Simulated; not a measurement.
# Te3MoF: what a guessed cell relaxes into, part 2 of 2

The task: take a trial cell of Te3MoF to zero force and stress.

DFT PBE, scalar-relativistic, plane waves, PAW. The steps go on from the part before.

### Step 4. Full relaxation

The end of the coarse run is made exact in the group found at a tolerance of 0.06 Å and reduced to its primitive cell.

input.yaml

```yaml
crystal:
  lattice:
    - [4.9872592098, 0.0, 0.0]
    - [0.0, 4.9872592098, 0.0]
    - [0.0, 0.0, 4.9872592098]
  atoms:
    - { symbol: Te, position: [0.5, 0.0, 0.5] }
    - { symbol: Te, position: [0.0, 0.5, 0.5] }
    - { symbol: Te, position: [0.5, 0.5, 0.0] }
    - { symbol: Mo, position: [0.0, 0.0, 0.0], spin: 3.96 }
    - { symbol: F, position: [0.5, 0.5, 0.5] }
basis:
  ecutwfc: 420
kpoints:
  mp_grid: { grid: [8, 8, 8] }
hamiltonian:
  xc: pbe
scf:
  occupations: { method: gaussian, width: 0.1 }
output:
  forces: true
  stress: true
  eigenvalues: true
  populations: true
  write_density: true
  write_potential: true
  elf: true
  volumetric_format: npy
magnetization:
  spin_polarized: true
relax:
  adjacent_minimum: "off"
  f_tol: 0.01
  max_steps: 80
  cell: { stress_tol: 0.05 }
```

Launch:

```sh
> dft run input.yaml --threads 1 --pin off --max-ram 2560MiB --backend cpu --events-out ev --progress --plain --runs-dir out
```

What it wrote (excerpt; [...] marks lines left out):

```text
Warning: RAYON_NUM_THREADS=1 ignored (pool sized by the plan → 1); use --threads N
[...]
Pseudopotentials: kind: paw
Pseudopotential: Te, paw, valence charge 16, recommended cutoff 420 eV (normal), Te.paw
Pseudopotential: Mo, paw, valence charge 14, recommended cutoff 420 eV (normal), Mo.paw
Pseudopotential: F, paw, valence charge 7, recommended cutoff 420 eV (normal), F.paw
Functional definition: PBE
[...]
Crystal: 5 atoms, lattice volume = 124.047 Å³
Basis set: ecut = 420 eV, 2469 PW (Γ), exchange–correlation on 72×72×72 points (8 copies of the dense FFT grid, shifted against one another)
Bands: 44, of which v1, the nominal top of the filled ones, is band 35 counted from 1 (34 counted from 0)
Symmetry: 48 space group operations
Space group: Pm-3m (ITA 221), of the structure as read, at distance tolerance 5.0e-5 Å
[...]
--- Relaxed structure (2 steps of the walk, 2 accepted, 1 SCFs on fresh bases) ---
  F+E_penalty+E_count = -26698.25039333 eV   max|allowed force component| = 8.599e-30 eV/Å   (the final SCF, on the basis selected at the relaxed cell)
  cell:  # Å, volume = 123.8551 Å³
    - [4.984687735412948, -7.52316384526264e-36, -8.024708101613482e-36]
    - [8.526252357964325e-36, 4.984687735412948, 0.0]
    - [-8.024708101613482e-36, 0.0, 4.984687735412948]
  atoms:
    - { symbol: Te, position: [0.5, -2.1998617168556199e-38, 0.5] }
    - { symbol: Te, position: [3.9911776862951996e-38, 0.5, 0.5] }
    - { symbol: Te, position: [0.5, 0.5, 5.028255352812917e-39] }
    - { symbol: Mo, position: [-3.0798064035978824e-38, -1.2570638382032172e-38, -7.542383029219304e-39] }
    - { symbol: F, position: [0.5, 0.5, 0.5] }
--- Löwdin populations: 5 sites ---
  site symbol       q [e]    m [muB]
     0     Te     15.8834    -0.1214
     1     Te     15.8834    -0.1214
     2     Te     15.8834    -0.1214
     3     Mo     13.5896     4.0208
     4      F      7.5032     0.0057
  spilling = 0.003725 (of n_electrons = 69.000000)
```

Wall time 75 s (1 thread of Arm Neoverse V2, shared host); peak memory 0.6 GiB.

Step by step:

| step | energy from step 1 (eV/cell) | largest force component (eV/Å) | pressure (GPa) | volume (Å³) |
| --- | --- | --- | --- | --- |
| 1 | 0.0000 | 0.0000 | -0.05 | 124.05 |
| 2 | -0.0002 | 0.0000 | 0.03 | 123.86 |
| 3 | -0.0001 | 0.0000 | 0.03 | 123.86 |

Step 1 is the start. Step 3 repeats the geometry before it on a plane-wave basis chosen anew for that cell, so its energy need not be comparable with the rows above.

|  | before | after | change |
| --- | --- | --- | --- |
| a (Å) | 4.987 | 4.985 | -0.1 % |
| b (Å) | 4.987 | 4.985 | -0.1 % |
| c (Å) | 4.987 | 4.985 | -0.1 % |
| volume (Å³/atom) | 24.81 | 24.77 | -0.2 % |
| shortest distance (Å) | 2.494 | 2.492 | -0.1 % |
| space group (0.01 Å) | Pm-3m | Pm-3m | same |

The run keeps the 48 symmetry operations of the start, so it could not have lowered the symmetry.

By site:

```
atom  moment in the atom's sphere (μB)  Löwdin electrons
 Te1                             -0.05             15.88
 Te2                             -0.05             15.88
 Te3                             -0.05             15.88
 Mo4                              3.64             13.59
  F5                              0.01              7.50
```

The Löwdin counts miss 0.26 of the 69 electrons, which the atomic orbitals do not span, so they are no charges.

Density in a lattice plane of the grid's cell (edges 4.98 and 4.98 Å, at 0.500 of the third edge), which holds Te and F.

Ten even steps from '0' (0.03 e/Å³) to '9' (16.27 e/Å³):
```
000000000146764100000000
000000000013331000000000
000000000000100000000000
000000000000000000000000
000000000000000000000000
000000000000000000000000
100000000000000000000000
331000000001110000000013
863100000024542000000136
985100000136763100000158
863100000024542000000136
331000000001110000000013
100000000000000000000000
000000000000000000000000
000000000000000000000000
000000000000000000000000
000000000000100000000000
000000000013331000000000
000000000146764100000000
000000000258985200000000
```
Columns run along the first of these edges and rows up along the second, over one cell in 24 and 20 even steps from the bottom left corner. Atoms in the plane (fractional): Te at (0.00, 0.50), Te at (0.50, 0.00), F at (0.50, 0.50).

ELF in the same plane.

Ten even steps from ' ' (0.01) to '@' (0.81):
```
      ..--**####**==..      ..==**####**--..    
........::++####**++--::..::--++**####++::......
----::::::--++****++++======++++****++--::::::--
****++--::::--==++++==========++++==--::::--++**
%%####**==--::::::::::::::::::::::::::--==**####
######****==::......::::--::::......::==****####
++++******==::....--++######++--....::==******++
..::--++++==::..--##@@@@@@@@@@##--..::==++++--::
    ..--++==::::++%%@@@@%%@@@@%%++::::==++--..  
..    --====::::++@@@@%%**%%@@@@++::::====--    
    ..--++==::::++%%@@@@%%@@@@%%++::::==++--..  
..::--++++==::..--##@@@@@@@@@@##--..::==++++--::
++++******==::....--++######++--....::==******++
######****==::......::::--::::......::==****####
%%####**==--::::::::::::::::::::::::::--==**####
****++--::::--==++++==========++++==--::::--++**
----::::::--++****++++======++++****++--::::::--
........::++####**++--::..::--++**####++::......
      ..--**####**==..      ..==**####**--..    
      ..==**%%##++--..  ..  ..--++##%%**==..    
```
Columns run along the first of these edges and rows up along the second, over one cell in 24 and 20 even steps from the bottom left corner. Atoms in the plane (fractional): Te at (0.00, 0.50), Te at (0.50, 0.00), F at (0.50, 0.50).

Both are smooth fields of the valence electrons: close to the nuclei they are not physical.

Spin density (up less down) in a lattice plane of the grid's cell (edges 4.98 and 4.98 Å, at 0.500 of the third edge), which holds Te and F.

Ten even steps from ' ' (-0.02 e/Å³) to '@' (0.02 e/Å³):
```
========--::..    ::----------::    ..::--======
========----::....::--======--::....::----======
--------------::::--==++++++==--::::------------
::::--------------====++++++====--------------::
......::------======================------::....
    ..::----==========================----::..  
......::--==============================--::....
--------==============++++++==============------
----====++++========++##%%##++========++++====--
::----++++++========**%%@@%%**========++++++----
----====++++========++##%%##++========++++====--
--------==============++++++==============------
......::--==============================--::....
    ..::----==========================----::..  
......::------======================------::....
::::--------------====++++++====--------------::
--------------::::--==++++++==--::::------------
========----::....::--======--::....::----======
========--::..    ::----------::    ..::--======
++++====--::..    ::----::----::    ..::--====++
```
Columns run along the first of these edges and rows up along the second, over one cell in 24 and 20 even steps from the bottom left corner. Atoms in the plane (fractional): Te at (0.00, 0.50), Te at (0.50, 0.00), F at (0.50, 0.50).

Maxima of ELF outside the ion cores: 0.81 in the shell around F, 0.5 Å from F; 0.69 beside Te, off the lines to its neighbours, 1.3 Å from Te.

### Step 5. What came out

What follows sums up all 2 parts. Changes of volume or cell count from the first structure of part 1.

| quantity | value |
| --- | --- |
| symmetry at the end (tolerance 0.05 Å) | space group Pm-3m (No. 221) |
| conventional cell | a = 4.985 Å, b = 4.985 Å, c = 4.985 Å, α = 90.00°, β = 90.00°, γ = 90.00° |
| volume | 24.77 Å³/atom |
| energy over the elements (uncorrected; H, N, O, F and Cl as molecules) | +0.65 eV/atom |
| gap on the mesh | none (metal) |
| total moment | 3.72 μB/cell |

In words: The space group Pm-3m (No. 221) is kept, and the volume per atom shrinks by 9.6 % from the first guess. With a positive formation energy it can't be a ground state. No finished test with a distortion of lower symmetry is shown, so the end may be a saddle point. Spin-orbit coupling is left out for Te. Other magnetic orders were not searched.
